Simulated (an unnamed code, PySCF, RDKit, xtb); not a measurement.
# ZrN2H6O2: which of the isomers drawn lies lowest?, part 2 of 2

Which of a sample of isomers of ZrN2H6O2 is the most stable in the gas at 298.15 K, and what are its properties? The sample is small against all isomers, and the most stable one of this formula need not be in it. One structure proposed beforehand is put among the starts (marked given), to see whether the search confirms or beats it.

xtb, the unnamed code and PySCF; isolated molecules.

### Step 11. Free energies and the winner

Energies in kcal/mol from c572a; G adds the thermal terms to the CCSD(T)/def2-SVP + MP2/def2-TZVPP - MP2/def2-SVP energy. The columns left of the relaxed level are at the tight-binding geometries.

| label | SMILES | spin | GFN2-xTB | HF/STO-3G | r2SCAN-D4/def2-SVP | PBE0-D4/def2-SVP | HF/def2-SVP | MP2/def2-SVP | CCSD(T)/def2-SVP + MP2/def2-TZVPP - MP2/def2-SVP | G | share at equilibrium | T1 |
| --- | --- | --- | --- | --- | --- | --- | --- | --- | --- | --- | --- | --- |
| c572a | [NH2][Zr]([NH2])([OH])[OH] ‡ | singlet | 0.0 | 0.0 | 0.0 | 0.0 | 0.0 | 0.0 | 0.0 | 0.0 | 100.0 % | 0.017 |

‡ marks the bonded skeleton alone, with all bonds drawn single: no Lewis structure was assigned that passes a check against the bond lengths.

Lowest found: c572a, `[NH2][Zr]([NH2])([OH])[OH]` ‡, a singlet. Bond lengths: N1–Zr5 2.046 Å, N2–Zr5 2.046 Å, O3–Zr5 1.934 Å, O4–Zr5 1.934 Å, N1–H6 1.018 Å, N1–H7 1.017 Å, N2–H8 1.017 Å, N2–H9 1.018 Å, O3–H10 0.956 Å, O4–H11 0.956 Å. Some angles: N1–Zr5–N2 106.7°, N1–Zr5–O3 114.0°, N1–Zr5–O4 104.4°, N2–Zr5–O3 104.4°, N2–Zr5–O4 114.1°, O3–Zr5–O4 113.2°, Zr5–N1–H6 125.9°, Zr5–N1–H7 125.9°, Zr5–N2–H8 125.9°, Zr5–N2–H9 125.9°.

```xyz
11

N    -1.6379    0.2851    0.8712
N     1.5656   -0.4232    0.9466
O     0.5838    1.6236   -1.2306
O    -0.4738   -1.4154   -1.5061
Zr    0.0129    0.0226   -0.3082
H    -1.6871    0.8580    1.7107
H    -2.5652   -0.0929    0.6914
H     2.4967   -0.0147    0.9114
H     1.5595   -1.1340    1.6748
H     0.5769    2.4675   -1.6789
H    -0.4313   -2.1766   -2.0822
```

‡ marks the bonded skeleton alone, with all bonds drawn single: no Lewis structure was assigned that passes a check against the bond lengths.

### Step 12. Density, orbitals and dipole (PBE0/def2-TZVPD)

Contents of input.yaml:

```yaml
crystal:
  periodic: [false, false, false]
  atoms:
    - {symbol: "N", position_ang: [-1.637924, 0.285129, 0.871179]}
    - {symbol: N, position_ang: [1.565619, -0.423183, 0.946643]}
    - {symbol: O, position_ang: [0.583769, 1.623601, -1.230625]}
    - {symbol: O, position_ang: [-0.473840, -1.415431, -1.506079]}
    - {symbol: Zr, position_ang: [0.012936, 0.022606, -0.308214]}
    - {symbol: H, position_ang: [-1.687141, 0.857995, 1.710663]}
    - {symbol: H, position_ang: [-2.565163, -0.092905, 0.691383]}
    - {symbol: H, position_ang: [2.496668, -0.014690, 0.911370]}
    - {symbol: H, position_ang: [1.559508, -1.133950, 1.674829]}
    - {symbol: H, position_ang: [0.576877, 2.467481, -1.678904]}
    - {symbol: H, position_ang: [-0.431308, -2.176632, -2.082245]}
basis:
  gaussian:
    orbitals: def2-TZVPD
output:
  forces: true
  orbitals: {seedname: orbitals}
hamiltonian:
  xc: pbe0
```

The run is started by

```
$ dft run input.yaml --threads 2 --pin off --max-ram 5220MiB --events-out events.jsonl --progress --plain --runs-dir runs
```

Standard output (excerpt; [...] marks lines left out):

```text
Warning: RAYON_NUM_THREADS=2 ignored (pool sized by the plan → 2); use --threads N
Functional definition: PBE0
  name "PBE0"
[...]
1431 factors; their error is unknown
[...]
mean field -8453.07761819 eV, -310.6448727666 hartree, gradient 1.3e-5 eV, S^2 0.000000; 0 other end points of the search recorded, 0 dependent functions left out
[...]
reference -8453.07767508 eV, -310.6448748572 hartree; 24, 24 occupied and 224, 224 virtual orbitals, 1431 factors
Total energy: -8453.07767508 eV, -310.6448748572 hartree
Atom 0 at    -1.637924     0.285129     0.871179 Å, force    -0.332804     0.071689     0.219793 eV/Å
Atom 1 at     1.565619    -0.423183     0.946643 Å, force     0.317914    -0.112304     0.231589 eV/Å
Atom 2 at     0.583769     1.623601    -1.230625 Å, force     0.057835     0.171609    -0.114271 eV/Å
Atom 3 at    -0.473840    -1.415431    -1.506079 Å, force    -0.044343    -0.155814    -0.145185 eV/Å
Atom 4 at     0.012936     0.022606    -0.308214 Å, force    -0.005981     0.002918     0.010733 eV/Å
Atom 5 at    -1.687141     0.857995     1.710663 Å, force     0.033745    -0.156419    -0.223770 eV/Å
Atom 6 at    -2.565163    -0.092905     0.691383 Å, force     0.262505     0.088751     0.027929 eV/Å
Atom 7 at     2.496668    -0.014690     0.911370 Å, force    -0.261543    -0.092541    -0.009225 eV/Å
Atom 8 at     1.559508    -1.133950     1.674829 Å, force    -0.018718     0.194483    -0.195125 eV/Å
Atom 9 at     0.576877     2.467481    -1.678904 Å, force    -0.028279    -0.149264     0.085638 eV/Å
Atom 10 at    -0.431308    -2.176632    -2.082245 Å, force     0.019669     0.136894     0.111893 eV/Å
Dipole moment:     0.002129     0.002527    -0.048276 e Å
```

Run time: 11 s. Hardware: 2 threads of Arm Neoverse V2, shared host; peak memory 0.72 GiB.

### Step 13. Electronic excitations (TD-PBE0/def2-SVPD)

An in-house driver calls PySCF's response routines at TD-PBE0/def2-SVPD; it has no typed input.

Standard output:

```text
coarse grid: 43640 points
cycle   1  E = -309.6897080625  dE = -5.696e+00  |g| = 1.559e+00  |ddm| = 5.809e+00
cycle   2  E = -309.2396302483  dE =  4.501e-01  |g| = 2.132e+00  |ddm| = 4.496e+00
cycle   3  E = -310.3084293082  dE = -1.069e+00  |g| = 4.193e-01  |ddm| = 2.768e+00
cycle   4  E = -310.3348538777  dE = -2.642e-02  |g| = 2.365e-01  |ddm| = 7.321e-01
cycle   5  E = -310.3470656317  dE = -1.221e-02  |g| = 2.247e-02  |ddm| = 2.301e-01
cycle   6  E = -310.3471431597  dE = -7.753e-05  |g| = 1.163e-02  |ddm| = 4.070e-02
cycle   7  E = -310.3471729049  dE = -2.975e-05  |g| = 2.847e-03  |ddm| = 2.132e-02
cycle   8  E = -310.3471748378  dE = -1.933e-06  |g| = 3.859e-04  |ddm| = 3.829e-03
final grid: 91040 points
cycle   9  E = -310.3471380443  dE = -7.535e-08  |g| = 3.857e-04  |ddm| = 8.568e-03
cycle  10  E = -310.3471380096  dE =  3.473e-08  |g| = 5.479e-04  |ddm| = 1.446e-03
cycle  11  E = -310.3471380781  dE = -6.856e-08  |g| = 8.879e-05  |ddm| = 8.085e-04
cycle  12  E = -310.3471380798  dE = -1.708e-09  |g| = 1.033e-05  |ddm| = 1.120e-04
cycle  13  E = -310.3471380799  dE = -1.523e-11  |g| = 7.474e-06  |ddm| = 1.854e-05
converged SCF energy = -310.3471380799

Static polarisability (au): isotropic 68.991, principal 66.815 68.373 71.785

Singlet excitations
state   eV       nm        f      main configurations
  1   5.0935    243.4   0.00788   H->L+1 0.73, H->L 0.26
  2   5.5111    225.0   0.03610   H->L 0.69, H->L+1 0.25
  3   5.6523    219.4   0.00439   H-1->L+1 0.73, H-1->L 0.22
  4   6.0426    205.2   0.03591   H-1->L 0.60, H->L+4 0.17, H-1->L+1 0.17
  5   6.2352    198.8   0.00210   H->L+6 0.51, H->L+2 0.34
  6   6.2740    197.6   0.07865   H->L+3 0.72, H->L+5 0.17
  7   6.4881    191.1   0.00426   H->L+2 0.59, H->L+6 0.33
  8   6.5340    189.8   0.01255   H->L+5 0.56, H->L+3 0.21, H->L+7 0.09

Triplet excitations (Tamm-Dancoff, eV): 4.9966 5.2830 5.4695
```

The roots found:

```
excited state  energy (eV)  strength
            1        5.093    0.0079
            2        5.511    0.0361
            3        5.652    0.0044
            4        6.043    0.0359
            5        6.235    0.0021
            6        6.274    0.0786
            7        6.488    0.0043
            8        6.534    0.0126
```

### Step 14. The cation at the same geometry (PBE0/def2-TZVPD)

Changes to input.yaml since step 12:

```diff
@@ -3,4 +3,4 @@
   atoms:
-    - {symbol: "N", position_ang: [-1.637924, 0.285129, 0.871179]}
-    - {symbol: N, position_ang: [1.565619, -0.423183, 0.946643]}
+    - {symbol: N, position_ang: [-1.637924, 0.285129, 0.871179]}
+    - {symbol: "N", position_ang: [1.565619, -0.423183, 0.946643]}
     - {symbol: O, position_ang: [0.583769, 1.623601, -1.230625]}
@@ -17,6 +17,7 @@
     orbitals: def2-TZVPD
-output:
-  forces: true
-  orbitals: {seedname: orbitals}
+magnetization:
+  spin_polarized: true
+  initial_magnetization: 1
 hamiltonian:
   xc: pbe0
+total_charge: 1
```

The run is started by

```
$ dft run input.yaml --threads 2 --pin off --max-ram 5220MiB --events-out events.jsonl --progress --plain --runs-dir runs
```

Standard output:

```text
Warning: RAYON_NUM_THREADS=2 ignored (pool sized by the plan → 2); use --threads N
[... 2 set-up lines as earlier in the session ...]
  parameter a = 0.25
  parameter kappa = 0.804
  parameter beta = 0.06672455060314922
  exchange = (1 - a)*pbe_x(kappa = kappa, mu = beta*pi^2/3) + a*exact_x
  correlation = pbe_c(beta = beta)
1431 factors; their error is unknown
mean field evaluation 1: about -8415.0949 eV, gradient 9.4e1 eV
mean field evaluation 2: about -8284.1289 eV, gradient 1.9e2 eV
mean field evaluation 4: about -8443.6426 eV, gradient 1.5e1 eV
mean field evaluation 8: about -8444.4754 eV, gradient 1.7e-1 eV
mean field evaluation 16: about -8444.5100 eV, gradient 3.8e-3 eV
mean field -8444.51001219 eV, -310.3300190535 hartree, gradient 3.1e-5 eV, S^2 0.780859; 2 other end points of the search recorded, 0 dependent functions left out
reference -8444.51006084 eV, -310.3300208413 hartree; 24, 23 occupied and 224, 225 virtual orbitals, 1431 factors
Total energy: -8444.51006084 eV, -310.3300208413 hartree
```

Wall time 19 s (2 threads of Arm Neoverse V2, shared host); peak memory 0.85 GiB.

Difference from the parent: 8.57 eV.

### Step 15. The anion at the same geometry (PBE0/def2-TZVPD)

Changes to input.yaml since step 14:

```diff
@@ -4,3 +4,3 @@
     - {symbol: N, position_ang: [-1.637924, 0.285129, 0.871179]}
-    - {symbol: "N", position_ang: [1.565619, -0.423183, 0.946643]}
+    - {symbol: N, position_ang: [1.565619, -0.423183, 0.946643]}
     - {symbol: O, position_ang: [0.583769, 1.623601, -1.230625]}
@@ -17,2 +17,3 @@
     orbitals: def2-TZVPD
+total_charge: -1
 magnetization:
@@ -22,2 +23,3 @@
   xc: pbe0
-total_charge: 1
+scf:
+  lower_state_search: off
```

The run is started by

```
$ dft run input.yaml --threads 2 --pin off --max-ram 5220MiB --events-out events.jsonl --progress --plain --runs-dir runs
```

Standard output (excerpt; [...] marks lines left out):

```text
Warning: RAYON_NUM_THREADS=2 ignored (pool sized by the plan → 2); use --threads N
[... 2 set-up lines as earlier in the session ...]
[...]
1431 factors; their error is unknown
[...]
mean field -8452.43451398 eV, -310.6212391228 hartree, gradient 3.7e-6 eV, S^2 0.750256; 0 other end points of the search recorded, 0 dependent functions left out
reference -8452.43455383 eV, -310.6212405875 hartree; 25, 24 occupied and 223, 224 virtual orbitals, 1431 factors
Total energy: -8452.43455383 eV, -310.6212405875 hartree
Checks for a lower state left out: stability, starts, cluster_reference, orbital_swaps, neighbouring_geometries, increment
```

Run time: 14 s. Hardware: 2 threads of Arm Neoverse V2, shared host; peak memory 0.78 GiB.

Parent less the species with the added electron: -0.64 eV. The extra electron isn't bound at this geometry, so the number measures the basis, not the molecule.

### Step 16. The triplet at the same geometry (PBE0/def2-TZVPD)

Changes to input.yaml since step 15:

```diff
@@ -4,3 +4,3 @@
     - {symbol: N, position_ang: [-1.637924, 0.285129, 0.871179]}
-    - {symbol: N, position_ang: [1.565619, -0.423183, 0.946643]}
+    - {symbol: "N", position_ang: [1.565619, -0.423183, 0.946643]}
     - {symbol: O, position_ang: [0.583769, 1.623601, -1.230625]}
@@ -17,9 +17,6 @@
     orbitals: def2-TZVPD
-total_charge: -1
 magnetization:
   spin_polarized: true
-  initial_magnetization: 1
+  initial_magnetization: 2
 hamiltonian:
-  xc: pbe0
-scf:
-  lower_state_search: off
+  xc: {name: PBE0}
```

The run is started by

```
$ dft run input.yaml --threads 2 --pin off --max-ram 5220MiB --events-out events.jsonl --progress --plain --runs-dir runs
```

Standard output (excerpt; [...] marks lines left out):

```text
Warning: RAYON_NUM_THREADS=2 ignored (pool sized by the plan → 2); use --threads N
[... 7 set-up lines as earlier in the session ...]
1431 factors; their error is unknown
mean field evaluation 1: about -8429.3833 eV, gradient 7.3e1 eV
mean field evaluation 2: about -8368.5244 eV, gradient 1.4e2 eV
mean field evaluation 4: about -8447.6929 eV, gradient 9.0e0 eV
mean field evaluation 8: about -8448.0505 eV, gradient 2.9e-1 eV
mean field evaluation 16: about -8448.0994 eV, gradient 2.9e-2 eV
mean field evaluation 32: about -8448.0995 eV, gradient 9.8e-5 eV
mean field evaluation 64: about -8447.4187 eV, gradient 1.0e1 eV
mean field -8448.09950387 eV, -310.4619304397 hartree, gradient 1.9e-5 eV, S^2 2.018033; 7 other end points of the search recorded, 0 dependent functions left out
reference -8448.09956568 eV, -310.4619327111 hartree; 25, 23 occupied and 223, 225 virtual orbitals, 1431 factors
Total energy: -8448.09956568 eV, -310.4619327111 hartree
```

Run time: 58 s. Hardware: 2 threads of Arm Neoverse V2, shared host; peak memory 1.2 GiB.

It lies 4.98 eV above the singlet.

### Step 17. Summary of results

The summary covers parts 1 to 2.

```
                                           quantity                                                                  value
                             lowest structure found                                  [NH2][Zr]([NH2])([OH])[OH] ‡, singlet
                                             funnel  9 starts, 5 minima at GFN2-xTB, 6 screening runs, 3 relaxed, 1 ranked
                    dipole moment (PBE0/def2-TZVPD)                                                                 0.23 D
                      HOMO energy (PBE0/def2-TZVPD)                                                               -6.72 eV
                      LUMO energy (PBE0/def2-TZVPD)                                                               -0.27 eV
                    HOMO–LUMO gap (PBE0/def2-TZVPD)                                                                6.45 eV
              lowest excitation (TD-PBE0/def2-SVPD)                                                    5.09 eV (f = 0.008)
       strongest of the states computed, same level                                                    6.27 eV (f = 0.079)
lowest triplet excitation, same level, Tamm-Dancoff                                                                5.00 eV
                         vertical ionisation energy                                                                8.57 eV
                         vertical electron affinity                     -0.64 eV (unbound: the value depends on the basis)
                      vertical triplet less singlet                                                               +4.98 eV
```

In words: The search ends on `[NH2][Zr]([NH2])([OH])[OH]` ‡. Only this structure reached the final ranking, so no rival was compared at the last level. Spin-orbit coupling, which matters for elements this heavy, is left out. The structure proposed beforehand is the winner. The search is not exhaustive (a finite list of starts, one conformer a finalist), so a lower isomer can't be ruled out. Only 1 drawn pattern was tried, so whole families of isomers are missing, and the result ranks this sample alone.

‡ marks the bonded skeleton alone, with all bonds drawn single: no Lewis structure was assigned that passes a check against the bond lengths.
